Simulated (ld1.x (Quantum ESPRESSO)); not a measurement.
**Protactinium: generating and testing an ultrasoft potential**

Task: generate the file, and judge it by its errors in other configurations, its logarithmic derivatives, its ghosts and its cutoff.

Method: ld1.x (Quantum ESPRESSO) 7.5, LDA (PW92), scalar-relativistic.

### Step 1. Starting point

The settings as typed:

```json
{"element": "protactinium (Pa, Z = 91)", "type": "ultrasoft", "frozen core": "[Xe] 4f14 5d10", "valence charge": "13", "reference configuration": "5f2 6s2 6p6 6d1 7s2 7p0", "partial waves": "6s (bound): rcut 1.90, rcutus 2.50 bohr; 7s (bound): rcut 1.90, rcutus 2.50 bohr; 6p (bound): rcut 2.40, rcutus 2.60 bohr; 7p (bound, empty): rcut 2.40, rcutus 2.60 bohr; 6d (bound): rcut 2.75, rcutus 3.80 bohr; 6d channel at 0.15 Ry: rcut 2.75, rcutus 3.80 bohr; 5f (bound): rcut 1.25, rcutus 1.70 bohr; 5f channel at 4.45 Ry: rcut 1.25, rcutus 1.70 bohr", "local potential": "all-electron potential smoothed inside 3.30 bohr (lloc = -1)", "core correction": "a·sin(br)/r model core inside 1.50 bohr", "augmentation charge": "built from norm-conserving waves at rcut, not smoothed further"}
```

The nodes and maxima of the atom's own shells, from an earlier all-electron run, set the scale for the radii.

All-electron outer shells of the reference configuration (LDA (PW92), scalar-relativistic, ld1.x):

```
shell  level (eV)  outermost node (bohr)  outermost maximum (bohr)
   5p     -196.87                   0.41                      0.71
   5d      -93.14                   0.43                      0.82
   6s      -45.91                   0.80                      1.39
   6p      -22.53                   0.91                      1.65
   7s       -4.32                   1.79                      3.54
   6d       -2.50                   1.10                      2.49
   5f       -2.50                   0.45                      1.11
   7p       -1.24                   2.27                      5.02
```

### Step 2. The generation run

Contents of Pa.in:

```
 &input
   title='Pa', zed=91., rel=1, dft='PW', iswitch=3,
   config='[Rn] 5f2 6d1 7s2 7p0',
   nld=4, rlderiv=4.10, eminld=-5.0, emaxld=5.0, deld=0.02
 /
 &inputp
   pseudotype=3, tm=.true., lloc=-1, rcloc=3.30,
   nlcc=.true., rcore=1.50,
   file_pseudopw='Pa.UPF', file_wfcaegen='ae.wfc', file_wfcncgen='nc.wfc', file_beta='beta', file_chi='chi', file_wfcusgen='us.wfc'
 /
8
6S  1  0   2.00   0.00  1.90  2.50  0.0
7S  2  0   2.00   0.00  1.90  2.50  0.0
6P  2  1   6.00   0.00  2.40  2.60  0.0
7P  3  1   0.00   0.00  2.40  2.60  0.0
6D  3  2   1.00   0.00  2.75  3.80  0.0
6D  3  2   0.00   0.15  2.75  3.80  0.0
5F  4  3   2.00   0.00  1.25  1.70  0.0
5F  4  3   0.00   4.45  1.25  1.70  0.0
 &test
   configts(1)='5f2 6s2 6p6 6d1 7s2 7p0'
 /
```

Launch:

```console
$ ld1.x < Pa.in > Pa.out
```

The output, Pa.out (without the banner and most projector matrices):

```text
     Program LD1 v.7.5
     --------------------------- All-electron run ----------------------------

     Pa
     scalar relativistic calculation

     atomic number is 91.00
     dft =PW   lsd =0 sic =0 latt =0  beta=0.20 tr2=1.0E-14
     Exchange-correlation= PW
                           (   1   4   0   0   0   0   0)
     mesh =1291 r(mesh) = 100.90107 a.u. xmin = -7.00 dx = 0.01250
     1 Ry =  13.60569312 eV, c = 137.03599908

     n l     nl                  e(Ry)          e(Ha)          e(eV)
     1 0     1S 1( 2.00)     -8303.1685     -4151.5842   -112970.3626
     2 0     2S 1( 2.00)     -1546.0596      -773.0298    -21035.2127
     2 1     2P 1( 6.00)     -1288.9211      -644.4606    -17536.6651
     3 0     3S 1( 2.00)      -388.8037      -194.4019     -5289.9444
     3 1     3P 1( 6.00)      -317.2675      -158.6338     -4316.6444
     4 0     4S 1( 2.00)       -98.2570       -49.1285     -1336.8552
     4 1     4P 1( 6.00)       -74.8871       -37.4436     -1018.8911
     3 2     3D 1(10.00)      -254.2637      -127.1318     -3459.4332
     5 0     5S 1( 2.00)       -21.6629       -10.8314      -294.7387
     5 1     5P 1( 6.00)       -14.4700        -7.2350      -196.8745
     4 2     4D 1(10.00)       -51.0643       -25.5321      -694.7648
     6 0     6S 1( 2.00)        -3.3742        -1.6871       -45.9082
     5 2     5D 1(10.00)        -6.8457        -3.4229       -93.1411
     4 3     4F 1(14.00)       -25.6636       -12.8318      -349.1715
     6 1     6P 1( 6.00)        -1.6557        -0.8279       -22.5276
     5 3     5F 1( 2.00)        -0.1836        -0.0918        -2.4984
     6 2     6D 1( 1.00)        -0.1839        -0.0919        -2.5017
     7 0     7S 1( 2.00)        -0.3175        -0.1587        -4.3193
     7 1     7P 1( 0.00)        -0.0909        -0.0455        -1.2372

     final scf error:  8.1E-15 reached in  34 iterations

     Etot =  -54384.510512 Ry,  -27192.255256 Ha, -739938.960666 eV

     Ekin =   63734.407729 Ry,   31867.203865 Ha,  867150.792940 eV
     Encl = -137511.746818 Ry,  -68755.873409 Ha,-1870942.628008 eV
     Eh   =   20291.104607 Ry,   10145.552303 Ha,  276074.542405 eV
     Exc  =    -898.276030 Ry,    -449.138015 Ha,  -12221.668003 eV

     normalization and overlap integrals

     s(1S/1S) =  1.000000  <r> =   0.0139  <r2> =    0.0003  r(max) =   0.0082
     s(2S/2S) =  1.000000  <r> =   0.0582  <r2> =    0.0040  r(max) =   0.0492
     s(2P/2P) =  1.000000  <r> =   0.0541  <r2> =    0.0036  r(max) =   0.0419
     s(3S/3S) =  1.000000  <r> =   0.1503  <r2> =    0.0259  r(max) =   0.1390
     s(3P/3P) =  1.000000  <r> =   0.1543  <r2> =    0.0276  r(max) =   0.1407
     s(4S/4S) =  1.000000  <r> =   0.3260  <r2> =    0.1199  r(max) =   0.3093
     s(4P/4P) =  1.000000  <r> =   0.3509  <r2> =    0.1398  r(max) =   0.3293
     s(3D/3D) =  1.000000  <r> =   0.1403  <r2> =    0.0230  r(max) =   0.1152
     s(5S/5S) =  1.000000  <r> =   0.6814  <r2> =    0.5189  r(max) =   0.6467
     s(5P/5P) =  1.000000  <r> =   0.7679  <r2> =    0.6618  r(max) =   0.7147
     s(4D/4D) =  1.000000  <r> =   0.3644  <r2> =    0.1528  r(max) =   0.3334
     s(6S/6S) =  1.000000  <r> =   1.5066  <r2> =    2.5359  r(max) =   1.3863
     s(5D/5D) =  1.000000  <r> =   0.9070  <r2> =    0.9346  r(max) =   0.8201
     s(4F/4F) =  1.000000  <r> =   0.3623  <r2> =    0.1539  r(max) =   0.2906
     s(6P/6P) =  1.000000  <r> =   1.8639  <r2> =    3.9140  r(max) =   1.6514
     s(5F/5F) =  1.000000  <r> =   1.6137  <r2> =    3.3665  r(max) =   1.1070
     s(6D/6D) =  1.000000  <r> =   3.3222  <r2> =   13.2040  r(max) =   2.4946
     s(7S/7S) =  1.000000  <r> =   4.1028  <r2> =   19.0137  r(max) =   3.5400
     s(7P/7P) =  1.000000  <r> =   6.0249  <r2> =   41.5125  r(max) =   5.0236

     ------------------------ End of All-electron run ------------------------

     --------------------- Generating US pseudopotential ---------------------

      Generating local potential from pseudized AE potential:
      Matching radius rcloc =   3.3000

      Local pseudo, rcloc= 3.284 Estimated cut-off energy=     2.30 Ry

      Computing core charge for nlcc:

       r > 1.51 : true rho core
       r < 1.51 : rho core = a sin(br)/r    a=   4.31  b=   1.84

      Integrated core pseudo-charge :   4.24

      Wfc   6S  rcut= 1.895  Using Troullier-Martins method
      Wfc-us  6S rcutus= 2.495  Estimated cut-off energy=     9.06 Ry

      Wfc   7S  rcut= 1.895  Using Troullier-Martins method
      Wfc-us  7S rcutus= 2.495  Estimated cut-off energy=    18.25 Ry

      Wfc   6P  rcut= 2.373  Using Troullier-Martins method
      Wfc-us  6P rcutus= 2.623  Estimated cut-off energy=    12.25 Ry

      Wfc   7P  rcut= 2.373  Using Troullier-Martins method
      Wfc-us  7P rcutus= 2.623  Estimated cut-off energy=    21.61 Ry

      Wfc   6D  rcut= 2.757  Using Troullier-Martins method
      Wfc-us  6D rcutus= 3.816  Estimated cut-off energy=     7.95 Ry

      Wfc   6D  rcut= 2.757  Using Troullier-Martins method
      Wfc-us  6D rcutus= 3.816  Estimated cut-off energy=    10.46 Ry

      Wfc   5F  rcut= 1.239  Using Troullier-Martins method
      Wfc-us  5F rcutus= 1.715  Estimated cut-off energy=    53.35 Ry

      Wfc   5F  rcut= 1.239  Using Troullier-Martins method
      Wfc-us  5F rcutus= 1.715  Estimated cut-off energy=    92.92 Ry

     ------------------- End of pseudopotential generation -------------------

     [... the all-electron block is printed once more ...]


     Computing logarithmic derivative in   4.08740

       Warning: n=1, l=0 expected 0 nodes, found 1
       Setting wfc to zero for this iteration
       (This warning will only be printed once per wavefunction)

     Computing logarithmic derivative in   4.08740
     Computing the partial wave expansion
     R is outside the sphere for l=    0 j= 0.00
     R is outside the sphere for l=    0 j= 0.00
     R is outside the sphere for l=    1 j= 0.00
     R is outside the sphere for l=    1 j= 0.00
     R is outside the sphere for l=    2 j= 0.00
     R is outside the sphere for l=    2 j= 0.00
     R is outside the sphere for l=    3 j= 0.00
     R is outside the sphere for l=    3 j= 0.00

     ---------------------- Testing the pseudopotential ----------------------

     Pa
     scalar relativistic calculation

     atomic number is 91.00   valence charge is 13.00
     dft =PW   lsd =0 sic =0 latt =0  beta=0.20 tr2=1.0E-14
     mesh =1291 r(mesh) = 100.90107 xmin = -7.00 dx = 0.01250

     n l     nl             e AE (Ry)        e PS (Ry)    De AE-PS (Ry)
     4 3     5F   1( 2.00)       -0.18363       -0.26113        0.07750  !
     1 0     6S   1( 2.00)       -3.37419       -3.45179        0.07759  !
     2 1     6P   1( 6.00)       -1.65575       -1.72809        0.07234  !
     3 2     6D   1( 1.00)       -0.18387       -0.23576        0.05189  !
     2 0     7S   1( 2.00)       -0.31746       -0.27294       -0.04452  !
     3 1     7P   1( 0.00)       -0.09093       -0.08856       -0.00237

     eps = 9.3E-15  iter = 29

     Etot =  -54384.510512 Ry,  -27192.255256 Ha, -739938.960666 eV
     Etotps =   -91.365247 Ry,     -45.682624 Ha,   -1243.087519 eV

     Ekin =      31.871863 Ry,      15.935931 Ha,     433.638786 eV
     Encl =    -158.203368 Ry,     -79.101684 Ha,   -2152.466483 eV
     Ehrt =      70.615507 Ry,      35.307753 Ha,     960.772915 eV
     Ecxc =     -16.926762 Ry,      -8.463381 Ha,    -230.300331 eV
     (Ecc =      -4.482164 Ry,      -2.241082 Ha,     -60.982951 eV)
     Epseu=     -18.722487 Ry,      -9.361243 Ha,    -254.732406 eV

     ---------------------- End of pseudopotential test ----------------------
```

Run time: 2.7 s. Hardware: 1 thread of Neoverse-V2, shared host. (Generation and the later configuration tests together.)

All-electron and pseudo partial waves u(r) = r·R(r), from the program's wave files:

```tsv
r (bohr)	7p AE	7p PS
0.190	-0.0251	-0.0194
0.380	-0.0146	-0.0724
0.570	0.1158	-0.1452
0.760	0.0756	-0.2191
0.950	-0.0392	-0.2762
1.140	-0.1378	-0.3041
1.330	-0.1898	-0.2983
1.520	-0.1966	-0.2623
1.710	-0.1695	-0.2048
1.900	-0.1208	-0.1362
2.090	-0.0603	-0.0649
2.280	0.0048	0.0042
2.470	0.0698	0.0699
2.660	0.1317	0.1317
2.850	0.1888	0.1888
3.040	0.2402	0.2402
3.230	0.2854	0.2854
3.420	0.3247	0.3247
3.610	0.3580	0.3580
3.800	0.3858	0.3858
3.990	0.4083	0.4083
4.180	0.4261	0.4261
4.370	0.4395	0.4395
4.560	0.4490	0.4490
4.750	0.4548	0.4548
4.940	0.4576	0.4576
```

(Continued in part 2 of 2.)
